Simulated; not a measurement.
# Y3LuO2: one candidate of a structure search, part 2 of 3

Where does this trial cell of Y3LuO2 go when cell and atoms are let free?

DFT PBE, scalar-relativistic, plane waves, PAW. Earlier steps stand in the parts before.

**3. A loose first relaxation**

input.yaml reads:

```yaml
crystal:
  lattice:
    - [5.35034348, 0.0, 0.0]
    - [-2.67517174, 4.63353337, 0.0]
    - [0.0, 0.0, 4.76856822]
  atoms:
    - { symbol: "Y", position: [0.5, 0.0, 0.5] }
    - { symbol: "Y", position: [0.0, 0.5, 0.5] }
    - { symbol: "Y", position: [0.5, 0.5, 0.5] }
    - { symbol: Lu, position: [0.0, 0.0, 0.0] }
    - { symbol: O, position: [0.0, 0.0, 0.37573302] }
    - { symbol: O, position: [0.0, 0.0, 0.62426698] }
basis:
  ecutwfc: 420
kpoints:
  mp_grid: { grid: [6, 6, 4] }
hamiltonian:
  xc: pbe
scf:
  occupations: { method: gaussian, width: 0.1 }
  lower_state_search: "off"
output:
  forces: true
  stress: true
  eigenvalues: true
relax:
  adjacent_minimum: "off"
  f_tol: 0.04
  max_steps: 70
  cell: { stress_tol: 0.4 }
```

Started as:

```console
> dft run input.yaml --threads 1 --pin off --max-ram 2560MiB --backend cpu --events-out ev --progress --plain --runs-dir out
```

The log of the run:

```text
Warning: RAYON_NUM_THREADS=1 ignored (pool sized by the plan → 1); use --threads N
Engine: dft, x86_64-unknown-linux-gnu
Pseudopotentials: kind: paw
Pseudopotential: Y, paw, valence charge 11, recommended cutoff 420 eV (normal), Y.paw
Pseudopotential: Lu, paw, valence charge 25, recommended cutoff 420 eV (normal), Lu.paw
Pseudopotential: O, paw, valence charge 6, recommended cutoff 420 eV (normal), O.paw
Functional definition: PBE
  parameter kappa = 0.804
  parameter beta = 0.06672455060314922
  exchange = pbe_x(kappa = kappa, mu = beta*pi^2/3)
  correlation = pbe_c(beta = beta)
Crystal: 6 atoms, lattice volume = 118.218 Å³
Basis set: ecut = 420 eV, 2277 PW (Γ), exchange–correlation on 72×72×64 points (8 copies of the dense FFT grid, shifted against one another)
Bands: 42, of which v1, the nominal top of the filled ones, is band 35 counted from 1 (34 counted from 0)
Symmetry: 24 space group operations
Space group: P6/mmm (ITA 191), of the structure as read, at distance tolerance 4.9e-5 Å
k-points: 21 of 144
Non-local potential: Y, projectors of the file, l = 0: 3, l = 1: 2, l = 2: 2, l = 3: 1
Non-local potential: Lu, projectors of the file, l = 0: 3, l = 1: 2, l = 2: 2, l = 3: 3
Non-local potential: O, projectors of the file, l = 0: 2, l = 1: 2, l = 2: 1
PAW form: soft (Blöchl's): semilocal exchange-correlation on the pseudo side does not see the compensation charge
PAW one-centre angular grid: Y, 590 points (default); XC on 64 Gauss nodes
PAW one-centre angular grid: Lu, 590 points (default); XC on 64 Gauss nodes
PAW one-centre angular grid: O, 110 points (default); XC on 64 Gauss nodes
Initial density: superposition of atomic densities (neutral atoms: chi_scale 0, normalization atom), corrected by the library's trained network
Initial wavefunctions: pseudopotential atomic-orbital guess
Functional: x = pbe(κ = 0.804, μ = 0.2195149727645171), c = pbe(β = 0.06672455060314922)
SCF iter   1: F=—  HF=-27402.005267 eV  |F-HF|=—  |Δ(HF+E_count)|=         —  Δρ=1.80e-2  dr2=9.98e-1  ethr=1.77e-3  ⟨swp⟩=9.2  Hψ=4946  notcnv=0  defer=1
preconditioner: auto → Kerker (q_TF=auto, 2.500 Å⁻¹)  [metal: Δε(μ)=0.019 eV  Ē_g=12.938 eV  σ=0.100 eV  W_gap=0.11  n_scr=26 (ndim 8)  ℏωp=25.1 eV  f_vac=0.000  D(μ)=5.81/eV (n_scr^D=58)]
SCF iter   2: F=—  HF=-27401.873119 eV  |F-HF|=—  |Δ(HF+E_count)|=   1.32e-1  Δρ=1.07e-2  dr2=3.40e-1  ethr=1.43e-3  ⟨swp⟩=2.8  Hψ=1183  notcnv=0  defer=15
SCF iter   3: F=—  HF=-27401.863543 eV  |F-HF|=—  |Δ(HF+E_count)|=   9.58e-3  Δρ=6.18e-3  dr2=3.53e-2  ethr=4.86e-4  ⟨swp⟩=3.8  Hψ=1829  notcnv=0  defer=23
SCF iter   4: F=—  HF=-27401.813070 eV  |F-HF|=—  |Δ(HF+E_count)|=   5.05e-2  Δρ=2.31e-3  dr2=5.73e-3  ethr=5.04e-5  ⟨swp⟩=3.1  Hψ=2630  notcnv=0  defer=24
SCF iter   5: F=—  HF=-27401.813257 eV  |F-HF|=—  |Δ(HF+E_count)|=   1.87e-4  Δρ=1.02e-3  dr2=2.08e-3  ethr=8.19e-6  ⟨swp⟩=2.1  Hψ=1594  notcnv=0  defer=24
SCF iter   6: F=—  HF=-27401.812966 eV  |F-HF|=—  |Δ(HF+E_count)|=   2.91e-4  Δρ=3.39e-4  dr2=1.26e-4  ethr=2.97e-6  ⟨swp⟩=2.0  Hψ=1530  notcnv=0  defer=24
SCF iter   7: F=—  HF=-27401.812991 eV  |F-HF|=—  |Δ(HF+E_count)|=   2.53e-5  Δρ=1.88e-4  dr2=6.95e-5  ethr=1.80e-7  ⟨swp⟩=2.5  Hψ=1584  notcnv=0  defer=24
SCF iter   8: F=—  HF=-27401.813937 eV  |F-HF|=—  |Δ(HF+E_count)|=   9.46e-4  Δρ=4.42e-5  dr2=3.56e-6  ethr=9.93e-8  ⟨swp⟩=2.0  Hψ=1594  notcnv=0  defer=24
SCF iter   9: F=—  HF=-27401.813937 eV  |F-HF|=—  |Δ(HF+E_count)|=   1.02e-7  Δρ=1.71e-5  dr2=4.07e-7  ethr=5.08e-9  ⟨swp⟩=3.0  Hψ=1738  notcnv=0  defer=24
SCF iter  10: F=-27401.813937 eV  HF=-27401.813937 eV  |F-HF|=1.54e-8  |Δ(HF+E_count)|=   8.63e-9  Δρ=6.04e-6  dr2=7.06e-8  ethr=1.43e-10  ⟨swp⟩=16.5  Hψ=5866  notcnv=0
SCF 1 converged in 10 iterations: F = -27401.813937 eV  dr2 = 7.06e-8
relax step   1: F+E_penalty+E_count = -27401.81393697 eV  Δ(F+E_penalty+E_count) = +0.000e0 eV  max|allowed force component| = 5.340e0 eV/Å  Δτ_max = 0.0000 Å  P = +38.203 GPa  Ω = 118.218 Å³  (10 SCF iters, dr2 threshold 1.00e-7 eV, accepted)
Crystal: 6 atoms, lattice volume = 133.774 Å³
Basis set: ecut = 420 eV, 2633 PW (Γ), exchange–correlation on 72×72×64 points (8 copies of the dense FFT grid, shifted against one another)
Initial density: handed on by an earlier stage of this run
Initial wavefunctions: those handed on with the density
iter 1 solved again at ethr=1.39e-3 eV; its pass at ethr=3.10e-3 eV (dr2=9.72e-1 eV) is discarded
SCF iter   1: F=—  HF=-27404.980340 eV  |F-HF|=—  |Δ(HF+E_count)|=         —  Δρ=1.75e-2  dr2=9.66e-1  ethr=1.39e-3  ⟨swp⟩=2.0  Hψ=6930  notcnv=0
preconditioner: auto → Kerker (q_TF=auto, 2.449 Å⁻¹)  [metal: Δε(μ)=0.082 eV  Ē_g=7.275 eV  σ=0.100 eV  W_gap=0.39  n_scr=26 (ndim 8)  ℏωp=19.1 eV  f_vac=0.000  D(μ)=2.67/eV (n_scr^D=20)]
SCF iter   2: F=—  HF=-27404.791745 eV  |F-HF|=—  |Δ(HF+E_count)|=   1.89e-1  Δρ=1.02e-2  dr2=3.30e-1  ethr=1.38e-3  ⟨swp⟩=3.4  Hψ=1409  notcnv=0
preconditioner: auto → Resta (q_TF=auto, 2.449 Å⁻¹)  ε∞=8.2  [insulator: Δε(μ)=0.156 eV  Ē_g=7.112 eV  σ=0.100 eV  W_gap=0.72  n_scr=26 (ndim 8)  ℏωp=19.1 eV  f_vac=0.000  D(μ)=3.20/eV (n_scr^D=20)  ε∞_Penn≈8.2]
SCF iter   3: F=—  HF=-27404.714877 eV  |F-HF|=—  |Δ(HF+E_count)|=   7.69e-2  Δρ=3.42e-3  dr2=1.95e-2  ethr=4.71e-4  ⟨swp⟩=4.0  Hψ=2028  notcnv=0  defer=22
SCF iter   4: F=—  HF=-27404.707335 eV  |F-HF|=—  |Δ(HF+E_count)|=   7.54e-3  Δρ=2.50e-3  dr2=8.01e-3  ethr=2.78e-5  ⟨swp⟩=3.2  Hψ=2379  notcnv=0  defer=22
SCF iter   5: F=—  HF=-27404.702269 eV  |F-HF|=—  |Δ(HF+E_count)|=   5.07e-3  Δρ=1.08e-3  dr2=1.41e-3  ethr=1.14e-5  ⟨swp⟩=3.0  Hψ=2182  notcnv=0  defer=22
SCF iter   6: F=—  HF=-27404.702150 eV  |F-HF|=—  |Δ(HF+E_count)|=   1.19e-4  Δρ=2.83e-4  dr2=1.61e-4  ethr=2.02e-6  ⟨swp⟩=2.3  Hψ=1604  notcnv=0  defer=22
SCF iter   7: F=—  HF=-27404.703505 eV  |F-HF|=—  |Δ(HF+E_count)|=   1.36e-3  Δρ=9.70e-5  dr2=1.58e-5  ethr=2.30e-7  ⟨swp⟩=3.0  Hψ=2146  notcnv=0  defer=22
SCF iter   8: F=-27404.703502 eV  HF=-27404.703503 eV  |F-HF|=2.61e-7  |Δ(HF+E_count)|=   2.61e-6  Δρ=1.74e-5  dr2=4.90e-7  ethr=8.57e-10  ⟨swp⟩=15.8  Hψ=7613  notcnv=0
SCF 2 converged in 8 iterations: F = -27404.703502 eV  dr2 = 4.90e-7
relax step   2: F+E_penalty+E_count = -27404.70350238 eV  Δ(F+E_penalty+E_count) = -2.890e0 eV  max|allowed force component| = 1.939e0 eV/Å  Δτ_max = 0.0105 Å  P = +19.822 GPa  Ω = 133.774 Å³  energy of the carried Pulay correction = -2.706e-2 eV  (8 SCF iters, dr2 threshold 6.00e-7 eV, accepted)
Crystal: 6 atoms, lattice volume = 152.279 Å³
Basis set: ecut = 420 eV, 2933 PW (Γ), exchange–correlation on 72×72×64 points (8 copies of the dense FFT grid, shifted against one another)
iter 1 solved again at ethr=2.25e-3 eV; its pass at ethr=3.10e-3 eV (dr2=1.57e0 eV) is discarded
SCF iter   1: F=—  HF=-27406.611425 eV  |F-HF|=—  |Δ(HF+E_count)|=         —  Δρ=1.93e-2  dr2=1.58e0  ethr=2.25e-3  ⟨swp⟩=1.9  Hψ=6990  notcnv=0
preconditioner: auto → Kerker (q_TF=auto, 2.397 Å⁻¹)  [metal: Δε(μ)=0.057 eV  Ē_g=6.510 eV  σ=0.100 eV  W_gap=0.31  n_scr=26 (ndim 8)  ℏωp=17.5 eV  f_vac=0.000  D(μ)=6.79/eV (n_scr^D=70)]
SCF iter   2: F=—  HF=-27406.320182 eV  |F-HF|=—  |Δ(HF+E_count)|=   2.91e-1  Δρ=9.54e-3  dr2=4.26e-1  ethr=2.25e-3  ⟨swp⟩=3.9  Hψ=1705  notcnv=0  defer=4
SCF iter   3: F=—  HF=-27406.221418 eV  |F-HF|=—  |Δ(HF+E_count)|=   9.88e-2  Δρ=3.07e-3  dr2=3.82e-2  ethr=6.08e-4  ⟨swp⟩=3.0  Hψ=1650  notcnv=0  defer=26
SCF iter   4: F=—  HF=-27406.214393 eV  |F-HF|=—  |Δ(HF+E_count)|=   7.03e-3  Δρ=1.30e-3  dr2=5.45e-3  ethr=5.46e-5  ⟨swp⟩=2.8  Hψ=1639  notcnv=0  defer=26
SCF iter   5: F=—  HF=-27406.213850 eV  |F-HF|=—  |Δ(HF+E_count)|=   5.43e-4  Δρ=5.38e-4  dr2=4.69e-4  ethr=7.78e-6  ⟨swp⟩=3.3  Hψ=2182  notcnv=0  defer=26
SCF iter   6: F=—  HF=-27406.213492 eV  |F-HF|=—  |Δ(HF+E_count)|=   3.58e-4  Δρ=4.03e-4  dr2=3.65e-4  ethr=6.70e-7  ⟨swp⟩=3.0  Hψ=2174  notcnv=0  defer=27
SCF iter   7: F=—  HF=-27406.214708 eV  |F-HF|=—  |Δ(HF+E_count)|=   1.22e-3  Δρ=1.65e-4  dr2=9.92e-5  ethr=5.21e-7  ⟨swp⟩=3.0  Hψ=1839  notcnv=0  defer=25
SCF iter   8: F=—  HF=-27406.214674 eV  |F-HF|=—  |Δ(HF+E_count)|=   3.45e-5  Δρ=6.34e-5  dr2=1.45e-5  ethr=1.42e-7  ⟨swp⟩=3.1  Hψ=1898  notcnv=0  defer=25
SCF iter   9: F=—  HF=-27406.214669 eV  |F-HF|=—  |Δ(HF+E_count)|=   4.69e-6  Δρ=2.23e-5  dr2=1.08e-6  ethr=2.08e-8  ⟨swp⟩=3.0  Hψ=2093  notcnv=0  defer=25
SCF iter  10: F=-27406.214669 eV  HF=-27406.214669 eV  |F-HF|=1.07e-8  |Δ(HF+E_count)|=   3.54e-8  Δρ=1.02e-5  dr2=8.66e-8  ethr=8.57e-10  ⟨swp⟩=15.3  Hψ=5594  notcnv=0
SCF 3 converged in 10 iterations: F = -27406.214669 eV  dr2 = 8.66e-8
relax step   3: F+E_penalty+E_count = -27406.21466886 eV  Δ(F+E_penalty+E_count) = -1.511e0 eV  max|allowed force component| = 3.653e-1 eV/Å  Δτ_max = 0.0060 Å  P = +8.185 GPa  Ω = 152.279 Å³  energy of the carried Pulay correction = -5.522e-2 eV  (10 SCF iters, dr2 threshold 6.00e-7 eV, accepted)
[... from here on, the SCF cycles and remarks between the steps are left out ...]
relax step   4: F+E_penalty+E_count = -27406.68454174 eV  Δ(F+E_penalty+E_count) = -4.699e-1 eV  max|allowed force component| = 6.655e-2 eV/Å  Δτ_max = 0.0010 Å  P = +1.228 GPa  Ω = 170.123 Å³  energy of the carried Pulay correction = -7.902e-2 eV  (12 SCF iters, dr2 threshold 6.00e-7 eV, accepted)
relax step   5: F+E_penalty+E_count = -27406.69614242 eV  Δ(F+E_penalty+E_count) = -1.160e-2 eV  max|allowed force component| = 4.324e-2 eV/Å  Δτ_max = 0.0005 Å  P = -0.019 GPa  Ω = 174.143 Å³  energy of the carried Pulay correction = -8.400e-2 eV  (9 SCF iters, dr2 threshold 6.00e-7 eV, accepted)
relax step   6: F+E_penalty+E_count = -27406.69616956 eV  Δ(F+E_penalty+E_count) = -2.714e-5 eV  max|allowed force component| = 1.635e-2 eV/Å  Δτ_max = 0.0002 Å  P = -0.025 GPa  Ω = 174.243 Å³  energy of the carried Pulay correction = -8.412e-2 eV  (6 SCF iters, dr2 threshold 1.17e-7 eV, accepted)
relax step   7: F+E_penalty+E_count = -27407.15698922 eV  Δ(F+E_penalty+E_count) = -4.608e-1 eV  max|allowed force component| = 1.020e-1 eV/Å  Δτ_max = 0.0000 Å  P = +2.664 GPa  Ω = 174.243 Å³  stress off target by 3.25e0 GPa  SCF on the basis re-selected at this cell (its energy is not comparable with the rows above)  (8 SCF iters)
relax step   8: F+E_penalty+E_count = -27407.28443610 eV  Δ(F+E_penalty+E_count) = -1.274e-1 eV  max|allowed force component| = 3.523e-2 eV/Å  Δτ_max = 0.0007 Å  P = +1.003 GPa  Ω = 184.506 Å³  energy of the carried Pulay correction = -1.397e-2 eV  (10 SCF iters, dr2 threshold 6.00e-7 eV, accepted)
relax step   9: F+E_penalty+E_count = -27407.26458723 eV  Δ(F+E_penalty+E_count) = +1.985e-2 eV  max|allowed force component| = 2.230e-1 eV/Å  Δτ_max = 0.0024 Å  P = -0.744 GPa  Ω = 198.091 Å³  energy of the carried Pulay correction = -4.206e-2 eV  (10 SCF iters, dr2 threshold 6.00e-7 eV, accepted)
relax step  10: F+E_penalty+E_count = -27407.29905714 eV  Δ(F+E_penalty+E_count) = -3.447e-2 eV  max|allowed force component| = 2.533e-2 eV/Å  Δτ_max = 0.0023 Å  P = +0.002 GPa  Ω = 191.952 Å³  energy of the carried Pulay correction = -2.797e-2 eV  (9 SCF iters, dr2 threshold 6.00e-7 eV, accepted)
iter 1 solved again at ethr=2.96e-7 eV; its pass at ethr=3.10e-3 eV (dr2=2.07e-4 eV) is discarded
SCF iter   1: F=—  HF=-27407.334288 eV  |F-HF|=—  |Δ(HF+E_count)|=         —  Δρ=6.63e-4  dr2=1.51e-4  ethr=2.96e-7  ⟨swp⟩=4.0  Hψ=7827  notcnv=0
preconditioner: auto → Kerker (q_TF=auto, 2.306 Å⁻¹)  [metal: Δε(μ)=0.036 eV  Ē_g=5.638 eV  σ=0.100 eV  W_gap=0.20  n_scr=44 (ndim 8)  ℏωp=15.6 eV  f_vac=0.000  D(μ)=6.81/eV (n_scr^D=46)]
SCF iter   2: F=—  HF=-27407.334630 eV  |F-HF|=—  |Δ(HF+E_count)|=   3.42e-4  Δρ=3.21e-4  dr2=4.25e-5  ethr=2.16e-7  ⟨swp⟩=2.0  Hψ=1411  notcnv=0
SCF iter   3: F=—  HF=-27407.334527 eV  |F-HF|=—  |Δ(HF+E_count)|=   1.02e-4  Δρ=1.51e-4  dr2=6.37e-6  ethr=6.07e-8  ⟨swp⟩=2.3  Hψ=1564  notcnv=0
SCF iter   4: F=—  HF=-27407.334498 eV  |F-HF|=—  |Δ(HF+E_count)|=   2.90e-5  Δρ=3.95e-5  dr2=1.38e-6  ethr=9.11e-9  ⟨swp⟩=3.0  Hψ=2061  notcnv=0
SCF iter   5: F=—  HF=-27407.334496 eV  |F-HF|=—  |Δ(HF+E_count)|=   1.93e-6  Δρ=7.00e-6  dr2=7.71e-8  ethr=1.97e-9  ⟨swp⟩=3.0  Hψ=1963  notcnv=0
SCF iter   6: F=—  HF=-27407.334496 eV  |F-HF|=—  |Δ(HF+E_count)|=   4.78e-8  Δρ=2.62e-6  dr2=1.29e-8  ethr=1.10e-10  ⟨swp⟩=2.2  Hψ=1624  notcnv=0
SCF iter   7: F=-27407.334496 eV  HF=-27407.334496 eV  |F-HF|=1.46e-11  |Δ(HF+E_count)|=  2.36e-10  Δρ=9.11e-7  dr2=1.02e-9  ethr=5.49e-12  ⟨swp⟩=11.6  Hψ=5138  notcnv=0
SCF 11 converged in 7 iterations: F = -27407.334496 eV  dr2 = 1.02e-9
relax step  11: F+E_penalty+E_count = -27407.33449615 eV  Δ(F+E_penalty+E_count) = -3.544e-2 eV  max|allowed force component| = 2.636e-2 eV/Å  Δτ_max = 0.0000 Å  P = +0.082 GPa  Ω = 191.952 Å³  stress off target by 1.46e-1 GPa  SCF on the basis re-selected at this cell (its energy is not comparable with the rows above)  (7 SCF iters)
basis re-selected at this cell: Δ(F+E_penalty+E_count) = -3.544e-2 eV, ΔP = +0.080 GPa vs the last step (what re-selecting the basis moved, of the pressure what is left beyond the Pulay correction that the steps carried, after the strain that the cell walked since its last selection, with what the two solves' SCF thresholds leave and, on support functions, any second-order correction that the steps lacked; it is no measure of the basis error at this ecutwfc). This SCF's stress stands 1.46e-1 GPa from its target on what of the cell is left free (relax.cell.stress_tol is 4.00e-1 GPa) and its largest allowed force component is 2.64e-2 eV/Å (relax.f_tol is 4.00e-2 eV/Å): within both
SCF converged after 7 iterations
Free energy (F): -27407.334496 eV
Harris-Foulkes:  -27407.334496 eV  (|F-HF|=1.46e-11)
Internal energy: -27407.300442 eV  (E = F + TS)
E sigma→0 (E₀):  -27407.317469 eV
Entropy (-TS):   -0.034055 eV (-5.676 meV/atom)
Fermi energy:    7.152928 eV
--- Per-component energies (eV) ---
  E_band       = -708.401769
  E_kinetic    = 1676.690313
  E_local      = -12798.651924  (includes V_loc(G=0)·N_el)
  E_nonlocal   = 826.597538
  E_hartree    = 5249.858291
  E_xc         = -879.162770
  E_vxc        = -1035.101405  (∫ρ·V_xc dr)
  E_paw        = -16165.946663  (= ΣΔE_a)
  E_vpaw       = 122.341220  (= ΣTr[D̂ρ^β])
  E_aug_tail   = 0.004745  (compensation charges beyond the density's cutoff)
  E_ewald      = -5316.689971
  E_smearing   = -0.034055  (= −TS)
  E_closure    = 0.000000  (closes the sum)
  Σ components = -27407.334496   (vs F -27407.334496, Δ=0.00e0)
--- Forces (eV/Å), atoms counted from 1 ---
  atom   1  Y      0.00000000    -0.00000000     0.00000000
  atom   2  Y      0.00000000     0.00000000     0.00000000
  atom   3  Y     -0.00000000     0.00000000     0.00000000
  atom   4  Lu     0.00000000     0.00000000     0.00000000
  atom   5  O      0.00000000     0.00000000     0.02636041
  atom   6  O      0.00000000     0.00000000    -0.02636041
  max |Σ_I F_I| component: 3.68e-30 eV/Å
--- Stress (GPa, compression-positive) ---
        0.146184      -0.000000       0.000000
       -0.000000       0.146184       0.000000
        0.000000       0.000000      -0.047093
  P = ⅓ Tr σ = 0.0818 GPa (0.818 kbar)
--- Band table (eV; the first three rows and the last of 21) ---
  k-point 0: bands = ["-50.1525", "-36.1865", "-36.0739", "-36.0739", "-21.4068", "-20.8374", "-20.8374", "-18.4243", "-16.5429", "-16.4481", "-16.4481", "-16.2395", "-16.1111", "-16.1111", "-15.9924", "-15.5913", "-15.5913", "-9.4282", "-3.7668", "-0.9022", "-0.9022", "1.1123", "1.1124", "1.1855", "1.1855", "1.2532", "1.3265", "1.3265", "3.0005", "3.0005", "3.5116", "5.6754", "6.1042", "6.1042", "6.8269", "7.0984", "7.9253", "7.9253", "8.1745", "8.1745", "9.0279", "9.4584"]
  k-point 1: bands = ["-50.1525", "-36.1865", "-36.0739", "-36.0739", "-21.5258", "-20.8370", "-20.8370", "-18.1104", "-16.5427", "-16.4482", "-16.4482", "-16.2416", "-16.1123", "-16.1123", "-15.9924", "-15.5913", "-15.5913", "-10.2072", "-2.7728", "-0.9723", "-0.9723", "1.1122", "1.1123", "1.1851", "1.1851", "1.1985", "1.1985", "1.3580", "3.4016", "3.4016", "3.8304", "5.5619", "6.2457", "6.2457", "6.5665", "6.8809", "7.8535", "7.8535", "8.0676", "8.0676", "8.6842", "9.5310"]
  k-point 2: bands = ["-50.1525", "-36.1864", "-36.0738", "-36.0738", "-21.6305", "-20.8366", "-20.8366", "-17.7869", "-16.5425", "-16.4483", "-16.4483", "-16.2437", "-16.1134", "-16.1134", "-15.9923", "-15.5913", "-15.5913", "-10.8808", "-1.8767", "-1.0404", "-1.0404", "1.1093", "1.1093", "1.1122", "1.1123", "1.1846", "1.1846", "1.5485", "3.7835", "3.7835", "4.3656", "5.1894", "6.3670", "6.3968", "6.3968", "6.6077", "7.6526", "7.6526", "8.2869", "8.2869", "8.4733", "8.5675"]
  k-point 20: bands = ["-50.1525", "-36.1305", "-36.1305", "-36.0740", "-21.6315", "-20.8367", "-20.8367", "-17.8071", "-16.3424", "-16.2796", "-16.2796", "-16.1785", "-16.1785", "-16.1139", "-16.0278", "-16.0278", "-15.6778", "-10.8834", "-1.8714", "-1.1585", "-1.1585", "1.1112", "1.1112", "1.1120", "1.1126", "1.1851", "1.1851", "1.5602", "3.8618", "3.8618", "5.6634", "6.3290", "6.3290", "6.5677", "6.5677", "7.3847", "7.9535", "8.0154", "8.0154", "8.3274", "8.3274", "8.5666"]
--- Relaxed structure (9 steps of the walk, 9 accepted, 2 SCFs on fresh bases) ---
  F+E_penalty+E_count = -27407.33449615 eV   max|allowed force component| = 2.636e-2 eV/Å   (the final SCF, on the basis selected at the relaxed cell)
  cell:  # Å, volume = 191.9523 Å³
    - [6.4447733924200925, 0.0, 0.0]
    - [-3.2223866962100463, 5.581337479469817, 0.0]
    - [0.0, 0.0, 5.336386542897467]
  atoms:
    - { symbol: Y, position: [0.5, 1.3907330045127078e-34, 0.49999999999999994] }
    - { symbol: Y, position: [0.0, 0.5, 0.49999999999999994] }
    - { symbol: Y, position: [0.5, 0.5, 0.49999999999999994] }
    - { symbol: Lu, position: [2.0807190836582417e-35, 3.353706908015468e-35, -5.684107485021491e-21] }
    - { symbol: O, position: [-3.4602469185067094e-35, -1.95395371278728e-34, 0.37234687998202187] }
    - { symbol: O, position: [5.141047609015565e-35, 8.386973327253312e-35, 0.6276531200179778] }
```

It took 61 s on 1 thread of Intel Xeon Gold 6455B (Sapphire Rapids), shared host; peak memory 0.55 GiB.

Step by step:

```csv
step,E - E(step 1) (eV/cell),largest force component (eV/Å),pressure (GPa),volume (Å³)
1,0.0000,5.3404,38.20,118.22
2,-2.8896,1.9387,19.82,133.77
3,-4.4007,0.3653,8.18,152.28
4,-4.8706,0.0665,1.23,170.12
5,-4.8822,0.0432,-0.02,174.14
6,-4.8822,0.0164,-0.03,174.24
7,-5.3431,0.1020,2.66,174.24
8,-5.4705,0.0352,1.00,184.51
9,-5.4507,0.2230,-0.74,198.09
10,-5.4851,0.0253,0.00,191.95
11,-5.5206,0.0264,0.08,191.95
```

Step 1 is the start. Steps 7, 11 each repeat the geometry before them on a plane-wave basis chosen anew, so the energy can jump there without any move. The walk judges its steps with a correction for the finite basis (Pulay term) that this column leaves out, so accepted steps can climb here and lower ones be refused.

|  | before | after | change |
| --- | --- | --- | --- |
| a (Å) | 5.350 | 6.445 | +20.5 % |
| b (Å) | 5.350 | 6.445 | +20.5 % |
| c (Å) | 4.769 | 5.336 | +11.9 % |
| volume (Å³/atom) | 19.70 | 31.99 | +62.4 % |
| shortest distance (Å) | 1.185 | 1.362 | +15.0 % |
| space group (0.01 Å) | P6/mmm | P6/mmm | same |


The run keeps the 24 symmetry operations of the start, so it could not have lowered the symmetry.

(Continued in part 3 of 3.)
